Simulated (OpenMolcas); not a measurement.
# C2H4ClSi (SMILES C=C[SiH]Cl): a chain of runs, part 2 of 4

OpenMolcas 26.06. Earlier steps stand in the parts before.

### 4 An energy scan at CASPT2(3,3)/ANO-RCC-VDZP (DKH2, RICD fitting, ipea shift 0.25 Eh, pt2 variant SS) (run 3)

step3.inp

```
>>> EXPORT MOLCAS_PRINT=2
>>> COPY $CurrDir/step2.RasOrb $Project.RasOrb
>>> ForEach K in (1, 2, 3, 4, 5, 6, 7, 8, 9)
&GATEWAY
Coord = $CurrDir/point$K.xyz
Basis = ANO-RCC-VDZP
Group = NoSym
RICD
&SEWARD
&RASSCF
FileOrb = $Project.RasOrb
Spin = 2
Nactel = 3 0 0
Inactive = 22
Ras2 = 3
OrbListing = Nothing
OrbAppear = Compact
&CASPT2
Imaginary = 0.2
Frozen = 12
>>> EndDo
```

Run with:

```bash
export MOLCAS_MEM=1860
pymolcas step3.inp > step3.log
```

What it wrote:

```text
--- Start Module: gateway ---

                                              &GATEWAY

                       available to each process: 1.9 GB of memory, 1 thread

++    Symmetry information:
      ---------------------

                    Character Table for C1

                             E
                    a        1  x, y, xy, Rz, z, xz, Ry, yz, Rx, I
--

++    Basis set information:
      ----------------------

      Basis set label: C.ANO-RCC...3S2P1D.

      Electronic valence basis set:
      ------------------
      Associated Effective Charge   6.000000 au
      Associated Actual Charge      6.000000 au
      Nuclear Model: Point charge

      Shell  nPrim  nBasis  Cartesian Spherical Contaminant
         s      14       3        X
         p       9       2        X
         d       4       1                 X

      Basis set label: SI.ANO-RCC...4S3P1D.

      Electronic valence basis set:
      ------------------
      Associated Effective Charge  14.000000 au
      Associated Actual Charge     14.000000 au
      Nuclear Model: Point charge

      Shell  nPrim  nBasis  Cartesian Spherical Contaminant
         s      17       4        X
         p      12       3        X
         d       5       1                 X

      Basis set label: CL.ANO-RCC...4S3P1D.

      Electronic valence basis set:
      ------------------
      Associated Effective Charge  17.000000 au
      Associated Actual Charge     17.000000 au
      Nuclear Model: Point charge

      Shell  nPrim  nBasis  Cartesian Spherical Contaminant
         s      17       4        X
         p      12       3        X
         d       5       1                 X

      Basis set label: H.ANO-RCC...2S1P.

      Electronic valence basis set:
      ------------------
      Associated Effective Charge   1.000000 au
      Associated Actual Charge      1.000000 au
      Nuclear Model: Point charge

      Shell  nPrim  nBasis  Cartesian Spherical Contaminant
         s       8       2        X
         p       4       1        X
--

++    Molecular structure info:
      -------------------------

                    ************************************************
                    **** Cartesian Coordinates / bohr, angstrom ****
                    ************************************************

     Center  Label                x              y              z                     x              y              z
        1      C1               1.198423       1.551673      -1.247750              0.634178       0.821110      -0.660281
        2      C2               1.163463      -0.515120       0.198079              0.615678      -0.272590       0.104819
        3      SI3             -1.731787      -1.603414       1.788662             -0.916422      -0.848490       0.946519
[... 4 lines of this table left out ...]
        8      H8              -4.023457      -0.538553       0.549757             -2.129122      -0.284990       0.290919

                    ***************************************
                    *    InterNuclear Distances / bohr    *
                    ***************************************

               1 C1            2 C2            3 SI3           4 CL4           5 H5            6 H6
    1 C1       0.000000
    2 C2       2.522554        0.000000
    3 SI3      5.268823        3.478046        0.000000
    4 CL4      7.955570        5.761450        3.501663        0.000000
    5 H5       2.053444        4.006408        5.585148        8.566529        0.000000
    6 H6       2.052408        4.008537        7.191314        9.642350        3.483535        0.000000
    7 H7       3.953985        2.055811        4.816046        6.175850        5.809905        4.611520
    8 H8       5.904923        5.198881        2.814350        5.157839        5.213410        7.947947

               7 H7            8 H8
    7 H7       0.000000
    8 H8       7.016685        0.000000

                    *******************************************
                    *    InterNuclear Distances / angstrom    *
                    *******************************************

               1 C1            2 C2            3 SI3           4 CL4           5 H5            6 H6
    1 C1       0.000000
    2 C2       1.334878        0.000000
    3 SI3      2.788141        1.840503        0.000000
    4 CL4      4.209906        3.048828        1.853000        0.000000
    5 H5       1.086636        2.120100        2.955533        4.533212        0.000000
    6 H6       1.086087        2.121227        3.805479        5.102512        1.843407        0.000000
    7 H7       2.092359        1.087888        2.548542        3.268119        3.074469        2.440312
    8 H8       3.124750        2.751130        1.489290        2.729411        2.758818        4.205873

               7 H7            8 H8
    7 H7       0.000000
    8 H8       3.713070        0.000000

                    **************************************
                    *    Valence Bond Angles / degree    *
                    **************************************
                          Atom centers                 Phi
                      2 C2       1 C1       5 H5       121.88
                      2 C2       1 C1       6 H6       122.04
                      5 H5       1 C1       6 H6       116.08
                      1 C1       2 C2       7 H7       119.10

[... 150 lines left out ...]
      Convergence after 25 iterations
[... 12 lines left out ...]
      conf/sym  111     Coeff  Weight
[... 14 lines left out ...]
      RASSCF energy for state  1                   -828.57067650
[... 42 lines left out ...]
      Dipole Moment (debye):
[... 127 lines left out ...]
      Imaginary shift                            0.20
[... 49 lines left out ...]
      Total energy:            -829.0557701525
[... 301 lines left out ...]
                                         RASSCF iterations: Energy and convergence statistics
[... 21 lines left out ...]
      energy=    -828.596829
[... 11 lines left out ...]
++    Final optimization conditions:
[... 17 lines left out ...]
      Von Neumann Entropy (Root   1) =  0.56356
[... 114 lines left out ...]
 ###    WARNING: User changed nr of frozen orbitals.                         ###
[... 87 lines left out ...]
      Reference energy:        -828.5968289411
[... 239 lines left out ...]
      Nuclear repulsion energy =  175.52918575
[... 88 lines left out ...]
      printout of CI-coefficients larger than  0.05 for root  1
[... 9 lines left out ...]
      *                                                    Final results                                                     *
[... 19 lines left out ...]
::    RASSCF root number  1 Total energy:   -828.59111158
[... 103 lines left out ...]
      Spin density orbitals for root   1 are written to the SPDORB.1 file
[... 97 lines left out ...]
  FINAL CASPT2 RESULT:
[... 32 lines left out ...]
::    CASPT2 Root  1     Total energy:   -829.07406211
[... 296 lines left out ...]
      Note: transformation to natural orbitals
[... 9 lines left out ...]
      Natural orbitals and occupation numbers for root  1
[... 20 lines left out ...]
      Final state energy(ies):
[... 105 lines left out ...]
      Natural orbitals for root   1 are written to the RASORB.1 file
[... 72 lines left out ...]
 Compute H0 matrices for state    1
[... 33 lines left out ...]
      Reference weight:           0.83485
[... 313 lines left out ...]
      Convergence after 14 iterations
[... 12 lines left out ...]
      conf/sym  111     Coeff  Weight
[... 15 lines left out ...]
      RASSCF energy for state  1                   -828.52353705
[... 42 lines left out ...]
      Dipole Moment (debye):
[... 128 lines left out ...]
      Imaginary shift                            0.20
[... 49 lines left out ...]
      Total energy:            -829.0041198801
[... 303 lines left out ...]
                                         RASSCF iterations: Energy and convergence statistics
[... 21 lines left out ...]
      energy=    -828.487728
[... 13 lines left out ...]
++    Final optimization conditions:
[... 17 lines left out ...]
      Von Neumann Entropy (Root   1) =  0.90019
[... 115 lines left out ...]
 ###    WARNING: User changed nr of frozen orbitals.                         ###
[... 87 lines left out ...]
      Reference energy:        -828.4877283080
[... 239 lines left out ...]
      Nuclear repulsion energy =  139.38551857
[... 88 lines left out ...]
      printout of CI-coefficients larger than  0.05 for root  1
[... 9 lines left out ...]
      *                                                    Final results                                                     *
[... 19 lines left out ...]
::    RASSCF root number  1 Total energy:   -828.48374430
[... 105 lines left out ...]
      Spin density orbitals for root   1 are written to the SPDORB.1 file
[... 98 lines left out ...]
  FINAL CASPT2 RESULT:
[... 30 lines left out ...]
::    CASPT2 Root  1     Total energy:   -828.94883512
[... 296 lines left out ...]
      Note: transformation to natural orbitals
[... 8 lines left out ...]
      Natural orbitals and occupation numbers for root  1
[... 20 lines left out ...]
      Final state energy(ies):
[... 107 lines left out ...]
      Natural orbitals for root   1 are written to the RASORB.1 file
[... 72 lines left out ...]
 Compute H0 matrices for state    1
[... 34 lines left out ...]
      Reference weight:           0.84048
[... 311 lines left out ...]
      Convergence after 10 iterations
[... 12 lines left out ...]
      conf/sym  111     Coeff  Weight
[... 14 lines left out ...]
      RASSCF energy for state  1                   -828.48286816
[... 42 lines left out ...]
      Dipole Moment (debye):
[... 58 lines left out ...]
      NBO located      0.998 non-bonded electrons on atom SI3
      NBO located      1.000 non-bonded electrons on atom SI3
      NBO located      1.000 non-bonded electrons on atom SI3
      NBO located      1.001 non-bonded electrons on atom CL4
      NBO located      1.000 non-bonded electrons on atom CL4
      NBO located      1.000 non-bonded electrons on atom CL4
      NBO located      1.000 non-bonded electrons on atom CL4
      NBO located      1.000 non-bonded electrons on atom CL4
      NBO located      1.000 non-bonded electrons on atom CL4
      NBO located      1.000 non-bonded electrons on atom CL4
      The remaining    8.737 electrons are to be considered as diffuse
--

--

      Average orbitals are written to the RASORB file
      Natural orbitals for root   1 are written to the RASORB.1 file
      Spin density orbitals for root   1 are written to the SPDORB.1 file

--- Stop Module: rasscf /rc=_RC_ALL_IS_WELL_ ---
--- Module rasscf spent 2 seconds ---

--- Start Module: caspt2 ---

                                              &CASPT2

                       available to each process: 1.9 GB of memory, 1 thread

 ###############################################################################
 ###    WARNING: User changed nr of frozen orbitals.                         ###
 ###############################################################################

++    Wave function specifications:
      -----------------------------

      Number of closed shell electrons          20
      Number of electrons in active shells       3
      Max number of holes in RAS1 space          0
      Max number of electrons in RAS3 space      0
      Number of inactive orbitals               10
      Number of active orbitals                  3
      Number of secondary orbitals              59
      Spin quantum number                      0.5
      State symmetry                             1
      Number of CSFs                             8
      Number of CASSCF root(s) available         1
      CASPT2 state passed to geometry opt.       1
      A file JOBMIX will be created
      This is a CASSCF or RASSCF reference function
--

++    Orbital specifications:
      -----------------------

      Symmetry species                           1
                                                 a
      Frozen orbitals                           12
      Inactive orbitals                         10
      Active orbitals                            3
      Secondary orbitals                        59
      Deleted orbitals                           0
      Number of basis functions                 84
--

++    CASPT2 specifications:
      ----------------------

      Type of calculation                        SS-CASPT2
      Fock operator                              state-specific
      IPEA shift                                 0.25
      Real shift                                 0.00
      Imaginary shift                            0.20
      The input orbitals will be transformed to quasi-canonical
--

--------------------------------------------------------------------------------
 Estimated memory requirements:
  POLY3 :                   250248
  RHS:                      465436
  SIGMA :                   462400
  PRPCTL:                        0
 Available workspace:    232485872

++ CASPT2 computation for group   1

********************************************************************************
 Multi-State initialization phase begins for group   1
--------------------------------------------------------------------------------
********************************************************************************
 Compute H0 matrices for state    1
--------------------------------------------------------------------------------
--------------------------------------------------------------------------------
 H0 matrices have been computed.

********************************************************************************
  CASPT2 EQUATION SOLUTION
--------------------------------------------------------------------------------

  Total nr of CASPT2 parameters:
   Before reduction:      325176
   After  reduction:      316099

 Variance of |WF0>:       1.2776255248

 The contributions to the second order correlation energy in atomic units.
-----------------------------------------------------------------------------------------------------------------------------
  IT.      VJTU        VJTI        ATVX        AIVX        VJAI        BVAT        BJAT        BJAI        TOTAL       RNORM
-----------------------------------------------------------------------------------------------------------------------------
   1    -0.000001   -0.000192   -0.000003   -0.011156   -0.017152   -0.009082   -0.047523   -0.373353   -0.458463    0.004958
   2    -0.000001   -0.000210   -0.000003   -0.011221   -0.017240   -0.009210   -0.047613   -0.373607   -0.459106    0.000988
   3    -0.000001   -0.000212   -0.000003   -0.011216   -0.017240   -0.009206   -0.047598   -0.373585   -0.459061    0.000240
   4    -0.000001   -0.000212   -0.000003   -0.011216   -0.017238   -0.009202   -0.047594   -0.373576   -0.459042    0.000047
   5    -0.000001   -0.000212   -0.000003   -0.011216   -0.017238   -0.009202   -0.047595   -0.373576   -0.459043    0.000010
   6    -0.000001   -0.000212   -0.000003   -0.011216   -0.017238   -0.009202   -0.047595   -0.373576   -0.459043    0.000002
-----------------------------------------------------------------------------------------------------------------------------

  FINAL CASPT2 RESULT:

      Reference energy:        -828.4828681580
      E2 (Non-variational):      -0.4590433916
      Shift correction:          -0.0035440725
      E2 (Variational):          -0.4625874641
      Total energy:            -828.9454556221
      Residual norm:              0.0000002686
      Reference weight:           0.84078

      Contributions to the CASPT2 correlation energy
      Active & Virtual Only:         -0.0092047495
      One Inactive Excited:          -0.0588122268
      Two Inactive Excited:          -0.3910264153

++ Denominators, etc.
--------------------------------------------------------------------------------------------------------------
 Report on small energy denominators, large coefficients, and large energy contributions.
CASE  SYMM ACTIVE-MIX  NON-ACTIVE INDICES          DENOMINATOR     RHS VALUE       COEFFICIENT     CONTRIBUTION
VJTU     1  Mu1.0001  In1.019                       0.24899961      0.00001380     -0.00003633     -0.00000000
VJTU     1  Mu1.0001  In1.020                       0.24896477     -0.00000418      0.00000895     -0.00000000
VJTU     1  Mu1.0001  In1.021                       0.22515957     -0.00000067      0.00000392     -0.00000000
[... 23 lines of this table left out ...]
BJAIM    1  Se1.050 In1.019 Se1.050 In1.020         2.34797608      0.16837296     -0.07119332     -0.01198703
--

   (Skipping property calculation,
    use PROP keyword to activate)
--

  Total CASPT2 energies:
::    CASPT2 Root  1     Total energy:   -828.94545562

  A NEW JOBIPH FILE NAMED 'JOBMIX' IS PREPARED.
********************************************************************************
--- Stop Module: caspt2 /rc=_RC_ALL_IS_WELL_ ---

>>> END FOREACH

.##################.
.# Happy landing! #.
.##################.

    Timing: Wall=78.22 User=71.99 System=6.08
```

Wall time 79 s (1 thread of Arm Neoverse V1, shared host); peak memory 0.085 GiB.

The scan, from its lowest point:

```csv
Cl4–Si3 (Å),energy (kJ/mol)
1.853,65.8
2.059,0.0
2.265,17.7
2.574,93.6
2.986,201.4
3.501,306.2
4.119,346.5
4.942,352.7
6.178,355.4
```

(Part 2 of 4 ends here.)
